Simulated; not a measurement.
# Ta3W2: a closer look at a trial structure, part 3 of 4

This session takes a relaxed cell of Ta3W2 and sets out to see whether it has a gap, which orbitals make up the states near it and how charge is shared, tighten the relaxation, test it by its phonons and get its elastic tensor.

DFT PBE, scalar-relativistic, plane waves, PAW. Earlier steps stand in the parts before.

## 4. Phonons at the zone centre

File input.yaml:

```yaml
crystal:
  lattice:
    - [0.0, 2.3237263807, 11.45203336]
    - [1.6256395786, 0.0, 11.45203336]
    - [1.6256395786, 2.3237263807, 0.0]
  atoms:
    - { symbol: Ta, position: [0.8023550607, 0.8023550607, 0.1976449393] }
    - { symbol: Ta, position: [0.1976449393, 0.1976449393, 0.8023550607] }
    - { symbol: Ta, position: [0.0, 0.0, 0.0] }
    - { symbol: W, position: [0.5990013278, 0.5990013278, 0.4009986722] }
    - { symbol: W, position: [0.4009986722, 0.4009986722, 0.5990013278] }
basis:
  ecutwfc: 420
kpoints:
  mp_grid: { grid: [14, 14, 14] }
hamiltonian:
  xc: pbe
scf:
  occupations: { method: fermi_dirac, width: 0.15 }
output:
  eigenvalues: true
phonons:
  method: dfpt
  eigenvectors: true
```

Run with:

```
> dft run input.yaml --threads 4 --pin off --max-ram 8192MiB --backend cpu --events-out ev --progress --plain --runs-dir out
```

What it wrote:

```text
Warning: crystal.symmetry: narrowed to the stabiliser of the run's FFT grids — unitary ops 8 → 2. A phonons.method: dfpt run fills in the rows of the dynamical matrix that it does not solve by its symmetry operations, which is exact only for operations that map its FFT grids onto themselves: filled in by any other, the frequencies could depend on the order in which like atoms are typed, or, by more than the grids' own error, on where the crystal sits among the grids' points. Excluded: 6 operations. The run can therefore solve more perturbations, solve them on more k-points, or both, and cost more. What has been solved is averaged at the end over the group as it would stand without this narrowing, so modes that an excluded operation of that group ties stay degenerate at the zone centre, at a listed wavevector and on phonons.qmesh. The frequencies solved at two wavevectors that only an excluded operation relates can part slightly; on phonons.qmesh the dispersion is of the mean of their matrices. The dense grid has 80×80×20 points. For the rotation: 6 operations, which mix axes that have unlike numbers of points; another cutoff seldom mends that. The grid is laid along the cell's vectors as typed: typing the cell on vectors that the crystal's rotations map onto one another may mend it. phonons.method: fd is no sure way round: it reduces its displacements by the same operations, its group is not narrowed and it draws no notice of that. dft run --dry-run shows the grid and draws this notice; the count of symmetry operations that it prints for the crystal is that of the run's own SCF. More: phonons.method in the input reference, under Limitations
Warning: RAYON_NUM_THREADS=4 ignored (pool sized by the plan → 4); use --threads N
band count auto-derived: 42 (N_el = 67.0; filled up to band 34; 41 by the electrons, moments and atoms)
Engine: dft, aarch64-unknown-linux-gnu
Pseudopotentials: kind: paw
Pseudopotential: Ta, paw, valence charge 13, recommended cutoff 420 eV (normal), Ta.paw
Pseudopotential: W, paw, valence charge 14, recommended cutoff 420 eV (normal), W.paw
Functional definition: PBE
  parameter kappa = 0.804
  parameter beta = 0.06672455060314922
  exchange = pbe_x(kappa = kappa, mu = beta*pi^2/3)
  correlation = pbe_c(beta = beta)
Crystal: 5 atoms, lattice volume = 86.521 Å³
Basis set: ecut = 420 eV, 1689 PW (Γ), exchange–correlation on 160×160×40 points (8 copies of the dense FFT grid, shifted against one another)
Bands: 42, of which v1, the nominal top of the filled ones, is band 34 counted from 1 (33 counted from 0)
Symmetry: 8 space group operations
k-points: 1376 of 2744 (irreducible under 1 space group operation, time reversal used)
Non-local potential: Ta, projectors of the file, l = 0: 3, l = 1: 2, l = 2: 2, l = 3: 1
Non-local potential: W, projectors of the file, l = 0: 3, l = 1: 2, l = 2: 2, l = 3: 1
PAW form: soft (Blöchl's): semilocal exchange-correlation on the pseudo side does not see the compensation charge
PAW one-centre angular grid: Ta, 590 points (default); XC on 64 Gauss nodes
PAW one-centre angular grid: W, 590 points (default); XC on 64 Gauss nodes
Initial density: superposition of atomic densities (neutral atoms: chi_scale 0, normalization atom), corrected by the library's trained network
Initial wavefunctions: pseudopotential atomic-orbital guess
Functional: x = pbe(κ = 0.804, μ = 0.2195149727645171), c = pbe(β = 0.06672455060314922)
SCF iter   1: F=—  HF=-50566.796924 eV  |F-HF|=—  |Δ(HF+E_count)|=         —  Δρ=4.49e-3  dr2=7.48e-2  ethr=1.77e-3  ⟨swp⟩=4.4  Hψ=213895  notcnv=0
preconditioner: auto → Kerker (q_TF=auto, 2.614 Å⁻¹)  [metal: Δε(μ)=0.004 eV  Ē_g=4.969 eV  σ=0.150 eV  W_gap=0.01  n_scr=24 (ndim 8)  ℏωp=20.7 eV  f_vac=0.000  D(μ)=4.36/eV (n_scr^D=44)]
SCF iter   2: F=—  HF=-50566.790761 eV  |F-HF|=—  |Δ(HF+E_count)|=   6.16e-3  Δρ=1.91e-3  dr2=7.04e-3  ethr=1.12e-4  ⟨swp⟩=1.0  Hψ=68800  notcnv=0
SCF iter   3: F=—  HF=-50566.789945 eV  |F-HF|=—  |Δ(HF+E_count)|=   8.16e-4  Δρ=7.98e-4  dr2=1.14e-3  ethr=1.05e-5  ⟨swp⟩=1.0  Hψ=57804  notcnv=0
SCF iter   4: F=—  HF=-50566.789741 eV  |F-HF|=—  |Δ(HF+E_count)|=   2.05e-4  Δρ=1.52e-4  dr2=4.37e-5  ethr=1.70e-6  ⟨swp⟩=2.0  Hψ=74278  notcnv=0
SCF iter   5: F=—  HF=-50566.789735 eV  |F-HF|=—  |Δ(HF+E_count)|=   5.41e-6  Δρ=4.73e-5  dr2=2.51e-6  ethr=6.52e-8  ⟨swp⟩=2.0  Hψ=74227  notcnv=0
SCF iter   6: F=—  HF=-50566.789793 eV  |F-HF|=—  |Δ(HF+E_count)|=   5.79e-5  Δρ=1.03e-5  dr2=2.56e-7  ethr=3.74e-9  ⟨swp⟩=2.0  Hψ=76856  notcnv=0
SCF iter   7: F=—  HF=-50566.789793 eV  |F-HF|=—  |Δ(HF+E_count)|=   1.94e-8  Δρ=1.78e-6  dr2=6.76e-9  ethr=3.82e-10  ⟨swp⟩=2.2  Hψ=73501  notcnv=0
SCF iter   8: F=—  HF=-50566.789793 eV  |F-HF|=—  |Δ(HF+E_count)|=  8.15e-10  Δρ=2.49e-7  dr2=1.79e-10  ethr=1.01e-11  ⟨swp⟩=2.0  Hψ=82363  notcnv=0
SCF iter   9: F=-50566.789793 eV  HF=-50566.789793 eV  |F-HF|=2.18e-11  |Δ(HF+E_count)|=  2.18e-11  Δρ=4.57e-8  dr2=3.65e-12  ethr=1.00e-12  ⟨swp⟩=4.9  Hψ=255827  notcnv=0
SCF 1 converged in 9 iterations: F = -50566.789793 eV  dr2 = 3.65e-12
DFPT response loops at Γ: preconditioner auto → Kerker (q_TF=auto, 2.614 Å⁻¹) (partly filled bands, converged f_vac=0.000); β = 1.00, the filter's whole step (`scf.mixing.beta` (0.50) is not read by the response loops under this deck's `scf.mixing.preconditioner`; to damp them name `kerker` or `kerker_dos`, under which they read `scf.mixing.beta`, and type it under 1.00, their step now; both keys bind the ground state too); Broyden in place of MSR1
the response loops of the zone centre start from zero, take more passes and end by a threshold: the memory limit or budget leaves too little room for the subspace of the ground state's own states beside the solves, or none could be made (phonons.method)
```

Run time: 37 min. Hardware: 4 threads of Arm Neoverse V2, shared host.

It was stopped at the time limit.

(Part 3 of 4 ends here.)
